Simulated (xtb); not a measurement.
**CH8BNSi (SMILES NBC[SiH3]), step by step**

Wanted: a geometry optimisation (singlet CH8BNSi, GFN-FF), then a geometry optimisation (singlet CH4P2, GFN-FF), then a geometry optimisation (singlet C2H12BNP2Si, GFN-FF) of CH8BNSi and its partners. 

The calculation is run with xtb 6.7.1.

**1. The structure to begin with**

CH8BNSi: 12 atoms, total charge 0, spin state singlet. As SMILES, `NBC[SiH3]`. The coordinates come from a GFN2-xTB relaxation. This is one conformer, not always the lowest. The run starts from this shape.

Bond lengths: N1–B2 1.384 Å, B2–C3 1.575 Å, C3–Si4 1.901 Å, N1–H5 1.007 Å, N1–H6 1.006 Å, B2–H7 1.175 Å, C3–H8 1.092 Å, C3–H9 1.090 Å, Si4–H10 1.465 Å, Si4–H11 1.469 Å, Si4–H12 1.469 Å. Some angles: N1–B2–C3 119.9°, B2–C3–Si4 111.5°, N1–B2–H7 118.3°, C3–B2–H7 121.8°, B2–N1–H5 123.2°, B2–N1–H6 124.1°, B2–C3–H8 111.8°, B2–C3–H9 111.4°, Si4–C3–H8 107.7°, Si4–C3–H9 107.6°.

**2. A geometry optimisation at GFN-FF (run 1)**

Input file start.xyz:

```xyz
12
start
N     -1.47844000     1.37340000    -0.17222000
B     -0.28993000     1.07387000     0.47074000
C      0.07987000    -0.42561000     0.78143000
Si     1.12516000    -1.18766000    -0.61116000
H     -2.14772000     0.67403000    -0.44796000
H     -1.76437000     2.30393000    -0.42561000
H      0.43325000     1.95871000     0.74344000
H     -0.81034000    -1.04553000     0.90449000
H      0.65127000    -0.51025000     1.70623000
H      2.35997000    -0.42962000    -0.82916000
H      0.36263000    -1.21731000    -1.86598000
H      1.47867000    -2.56797000    -0.25423000
```

Command:

```bash
$ xtb start.xyz --gff -o tight --chrg 0 | tee xtb.out
```

Log:

```text
* xtb version 6.7.1
[...]
   *** GEOMETRY OPTIMIZATION CONVERGED AFTER 22 ITERATIONS ***
[...]
         ::                     SUMMARY                     ::
         :::::::::::::::::::::::::::::::::::::::::::::::::::::
         :: total energy              -1.468813636254 Eh    ::
         :: gradient norm              0.000191273568 Eh/a0 ::
         ::.................................................::
         :: bond energy               -1.523013337509 Eh    ::
         :: angle energy               0.018564254578 Eh    ::
         :: torsion energy             0.000206116856 Eh    ::
         :: repulsion energy           0.062002310624 Eh    ::
         :: electrostat energy        -0.021083299986 Eh    ::
         :: dispersion energy         -0.005151301795 Eh    ::
         :: HB energy                 -0.000000349172 Eh    ::
         :: XB energy                  0.000000000000 Eh    ::
         :: bonded atm energy         -0.000338029850 Eh    ::
         :: external energy            0.000000000000 Eh    ::
         :: add. restraining           0.000000000000 Eh    ::
         :: total charge              -0.000000000000 e     ::
[...]
molecular dipole:
                 x           y           z       tot (Debye)
 q only:        0.047      -0.155      -0.052       0.432
           -------------------------------------------------
          |                Geometry Summary                 |
[...]
          | TOTAL ENERGY               -1.468813636254 Eh   |
          | GRADIENT NORM               0.000191273568 Eh/α |
           -------------------------------------------------
########################################################################
[WARNING] Runtime exception occurred
-1- gfnff_setup: Could not read topology file.
########################################################################
[...]
```

Standard error:

```text
normal termination of xtb
```

It also wrote xtbopt.xyz:

```text
12
 energy: -1.468813636254 gnorm: 0.000191273568 xtb: 6.7.1
N           -1.41986821484446        1.31722560484307       -0.23067724444283
B           -0.31271850043107        1.05086774158563        0.54110364231265
C            0.12766164636979       -0.41829804510683        0.85335548139475
Si           1.06423231962002       -1.16083676797156       -0.59604362488440
H           -2.04028490324355        0.60731612449381       -0.58075167231472
H           -1.78002135110954        2.20253415932850       -0.54544921263149
H            0.40654760355462        1.94001232915251        0.80663887317489
H           -0.77496722504602       -0.99500004244464        1.03807148072541
H            0.74019159559400       -0.45584708009635        1.75123059080404
H            2.30112320692007       -0.41828116729975       -0.85756883597407
H            0.26313491500536       -1.10609143404701       -1.82287037102542
H            1.42498890761091       -2.56361142243799       -0.35702910713953
```

It took 0.021 s on 1 thread of Intel Xeon 6975P-C (Granite Rapids), shared host.

Step by step:

| step | energy from the first frame kept (eV) |
| --- | --- |
| 0 | 0.0000 |
| 1 | -0.0136 |
| 2 | -0.0295 |
| 3 | -0.0325 |
| 4 | -0.0353 |
| 5 | -0.0357 |
| 6 | -0.0360 |
| 7 | -0.0362 |
| 8 | -0.0363 |
| 9 | -0.0365 |
| 10 | -0.0366 |
| 11 | -0.0368 |
| 12 | -0.0369 |
| 13 | -0.0370 |
| 14 | -0.0370 |
| 15 | -0.0371 |
| 16 | -0.0372 |
| 17 | -0.0373 |
| 18 | -0.0373 |
| 19 | -0.0374 |
| 20 | -0.0374 |
| 21 | -0.0374 |

After the run. Bond lengths: N1–B2 1.376 Å, B2–C3 1.565 Å, C3–Si4 1.879 Å, N1–H5 1.006 Å, N1–H6 1.006 Å, B2–H7 1.174 Å, C3–H8 1.087 Å, C3–H9 1.088 Å, Si4–H10 1.466 Å, Si4–H11 1.466 Å, Si4–H12 1.468 Å. Some angles: N1–B2–C3 121.3°, B2–C3–Si4 110.9°, N1–B2–H7 118.2°, C3–B2–H7 119.6°, B2–N1–H5 123.7°, B2–N1–H6 129.3°, B2–C3–H8 107.4°, B2–C3–H9 110.8°, Si4–C3–H8 109.6°, Si4–C3–H9 110.0°.

**3. CH4P2: a geometry optimisation at GFN-FF (run 2)**

Input file mol.xyz:

```xyz
7
start
C     -1.00143    -0.02819    -0.75630
P     -0.54803    -1.20479     0.33490
P      1.29636    -0.38426     1.23091
H     -1.89165    -0.17813    -1.34439
H     -0.47309     0.89596    -0.93467
H      0.76506     0.88471     1.45245
H      1.85278     0.01470     0.01710
```

Command:

```bash
$ xtb mol.xyz --gfnff --opt tight --parallel 1 | tee run.log
```

Log:

```text
* xtb version 6.7.1
[...]
   *** GEOMETRY OPTIMIZATION CONVERGED AFTER 12 ITERATIONS ***
[...]
         ::                     SUMMARY                     ::
         :::::::::::::::::::::::::::::::::::::::::::::::::::::
         :: total energy              -0.719114352477 Eh    ::
         :: gradient norm              0.000143103681 Eh/a0 ::
         ::.................................................::
         :: bond energy               -0.746366934889 Eh    ::
         :: angle energy               0.000208743694 Eh    ::
         :: torsion energy             0.000196510353 Eh    ::
         :: repulsion energy           0.031868324492 Eh    ::
         :: electrostat energy        -0.001735097252 Eh    ::
         :: dispersion energy         -0.003247424150 Eh    ::
         :: HB energy                 -0.000000039430 Eh    ::
         :: XB energy                  0.000000000000 Eh    ::
         :: bonded atm energy         -0.000038435295 Eh    ::
         :: external energy            0.000000000000 Eh    ::
         :: add. restraining           0.000000000000 Eh    ::
         :: total charge              -0.000000000000 e     ::
[...]
molecular dipole:
                 x           y           z       tot (Debye)
 q only:       -0.007       0.083      -0.057       0.255
           -------------------------------------------------
          |                Geometry Summary                 |
[...]
          | TOTAL ENERGY               -0.719114352477 Eh   |
          | GRADIENT NORM               0.000143103681 Eh/α |
           -------------------------------------------------
########################################################################
[WARNING] Runtime exception occurred
-1- gfnff_setup: Could not read topology file.
########################################################################
[...]
```

Standard error:

```text
normal termination of xtb
```

It took 0.021 s on 1 thread of Intel Xeon 6975P-C (Granite Rapids), shared host.

Steps, from the record of the run:

```
step  energy from the first frame kept (eV)
   0                                 0.0000
   1                                -0.1168
   2                                -0.1767
   3                                -0.1876
   4                                -0.1931
   5                                -0.1945
   6                                -0.1961
   7                                -0.1967
   8                                -0.1970
   9                                -0.1971
  10                                -0.1971
  11                                -0.1971
```

After the run. Bond lengths: C1–P2 1.720 Å, P2–P3 2.124 Å, C1–H4 1.067 Å, C1–H5 1.067 Å, P3–H6 1.381 Å, P3–H7 1.381 Å. Angles: C1–P2–P3 123.6°, P2–C1–H4 120.1°, P2–C1–H5 120.1°, P2–P3–H6 86.9°, P2–P3–H7 86.9°, H4–C1–H5 119.8°, H6–P3–H7 81.0°.

**4. C2H12BNP2Si: a structure relaxation at GFN-FF (run 3)**

Input file mol.xyz:

```xyz
19
C2H12BNP2Si
N     -1.47844     1.37340    -0.17222
B     -0.28993     1.07387     0.47074
C      0.07987    -0.42561     0.78143
Si     1.12516    -1.18766    -0.61116
H     -2.14772     0.67403    -0.44796
H     -1.76437     2.30393    -0.42561
H      0.43325     1.95871     0.74344
H     -0.81034    -1.04553     0.90449
H      0.65127    -0.51025     1.70623
H      2.35997    -0.42962    -0.82916
H      0.36263    -1.21731    -1.86598
H      1.47867    -2.56797    -0.25423
C      5.05600    -2.37787    -4.15214
P      4.79114    -0.99171    -5.04046
P      2.63574    -0.60619    -4.75145
H      6.04904    -2.79463    -4.12038
H      4.30600    -2.91271    -3.58960
H      2.66711    -0.79194    -3.37081
H      2.24760    -1.92788    -4.96264
```

Command:

```bash
$ xtb mol.xyz -o tight -u 0 --gfnff -P 1 | tee xtb.out
```

Log:

```text
* xtb version 6.7.1
[...]
   *** GEOMETRY OPTIMIZATION CONVERGED AFTER 70 ITERATIONS ***
[...]
         ::                     SUMMARY                     ::
         :::::::::::::::::::::::::::::::::::::::::::::::::::::
         :: total energy              -2.190417677696 Eh    ::
         :: gradient norm              0.000297839608 Eh/a0 ::
         ::.................................................::
         :: bond energy               -2.269437155349 Eh    ::
         :: angle energy               0.018739074821 Eh    ::
         :: torsion energy             0.000389889383 Eh    ::
         :: repulsion energy           0.094604886619 Eh    ::
         :: electrostat energy        -0.022800029456 Eh    ::
         :: dispersion energy         -0.011136494863 Eh    ::
         :: HB energy                 -0.000294485824 Eh    ::
         :: XB energy                 -0.000000008981 Eh    ::
         :: bonded atm energy         -0.000483354045 Eh    ::
         :: external energy            0.000000000000 Eh    ::
         :: add. restraining           0.000000000000 Eh    ::
         :: total charge               0.000000000000 e     ::
[...]
molecular dipole:
                 x           y           z       tot (Debye)
 q only:        0.038      -0.169      -0.011       0.442
           -------------------------------------------------
          |                Geometry Summary                 |
[...]
          | TOTAL ENERGY               -2.190417677696 Eh   |
          | GRADIENT NORM               0.000297839608 Eh/α |
           -------------------------------------------------
########################################################################
[WARNING] Runtime exception occurred
-1- gfnff_setup: Could not read topology file.
########################################################################
[...]
```

Standard error:

```text
normal termination of xtb
```

It also wrote xtbopt.xyz:

```text
19
 energy: -2.190417677696 gnorm: 0.000297839608 xtb: 6.7.1
N           -1.19415469233875        1.11783130395801        0.07664639813833
B           -0.03966725597250        0.80626904477204        0.75633336325298
C            0.61023244429495       -0.61359500870560        0.64535893582868
Si           1.38704535884477       -0.85109215164676       -1.04760923948497
H           -1.71605897784268        0.45738762529935       -0.47373117670198
H           -1.68250887644681        1.99599110229367        0.02258590761659
H            0.54356325467332        1.67473460620003        1.28938972303342
H           -0.18205557060287       -1.34377027657592        0.78915511213214
H            1.35575459966139       -0.76830069557103        1.42191381117620
H            2.49100817157635        0.09365440509489       -1.24951047100947
H            0.39918254062117       -0.60941406934245       -2.10459759656955
H            1.91155452428309       -2.21154530678556       -1.21943419528001
C            4.47538549390148       -2.54225021201801       -3.69777700583506
P            4.07409564450001       -1.46194998871562       -4.97380261622521
P            2.20911567180860       -0.45903221294070       -5.12993584744381
H            5.41577757638719       -3.04527831804781       -3.69852343286164
H            3.78172637696298       -2.71754880032121       -2.90710630613172
H            2.28929930351120       -0.28311108349373       -3.76348882636487
H            1.62335441217728       -1.64191996354967       -4.72333653731992
```

Run time: 0.033 s. Hardware: 1 thread of Intel Xeon 6975P-C (Granite Rapids), shared host.

Step by step:

| step | energy from the first frame kept (eV) |
| --- | --- |
| 0 | 0.0000 |
| 3 | -0.2202 |
| 6 | -0.2354 |
| 9 | -0.2383 |
| 12 | -0.2410 |
| 15 | -0.2434 |
| 18 | -0.2441 |
| 21 | -0.2444 |
| 24 | -0.2447 |
| 27 | -0.2450 |
| 30 | -0.2455 |
| 33 | -0.2456 |
| 36 | -0.2461 |
| 39 | -0.2462 |
| 42 | -0.2464 |
| 45 | -0.2468 |
| 48 | -0.2473 |
| 51 | -0.2483 |
| 54 | -0.2503 |
| 57 | -0.2539 |
| 60 | -0.2545 |
| 63 | -0.2558 |
| 66 | -0.2560 |
| 69 | -0.2561 |

After the run. Some bond lengths: N1–B2 1.375 Å, B2–C3 1.565 Å, C3–Si4 1.878 Å, C13–P14 1.719 Å, P14–P15 2.123 Å, N1–H5 1.006 Å, N1–H6 1.006 Å, B2–H7 1.174 Å, C3–H8 1.087 Å, C3–H9 1.088 Å, Si4–H10 1.467 Å, Si4–H11 1.467 Å, Si4–H12 1.468 Å, C13–H16 1.066 Å, C13–H17 1.066 Å, P15–H18 1.380 Å. Some angles: N1–B2–C3 121.3°, B2–C3–Si4 110.5°, C13–P14–P15 123.8°, N1–B2–H7 118.3°, C3–B2–H7 119.8°, B2–N1–H5 123.9°, B2–N1–H6 129.2°, B2–C3–H8 107.3°, B2–C3–H9 111.3°, Si4–C3–H8 109.6°.

**5. Summary of results**

| quantity | value |
| --- | --- |
| run 1, GFN-FF: steric energy (arbitrary zero) | -1.46881 Eh |
| run 1, GFN-FF: dipole moment (from atomic charges) | 0.43 D |
| run 1, GFN-FF: dispersion energy | -13.52 kJ/mol |
| CH4P2: steric energy (arbitrary zero) | -0.71911 Eh |
| CH4P2: dipole moment (from atomic charges) | 0.26 D |
| CH4P2: dispersion energy | -8.53 kJ/mol |
| C2H12BNP2Si: steric energy (arbitrary zero) | -2.19042 Eh |
| C2H12BNP2Si: dipole moment (from atomic charges) | 0.44 D |
| C2H12BNP2Si: dispersion energy | -29.24 kJ/mol |

In words: The optimisation (run 1, GFN-FF) took 22 steps and changed the energy by -0.037 eV. The optimisation (CH4P2) took 12 steps and changed the energy by -0.197 eV. The optimisation (C2H12BNP2Si) took 70 steps and changed the energy by -0.256 eV.
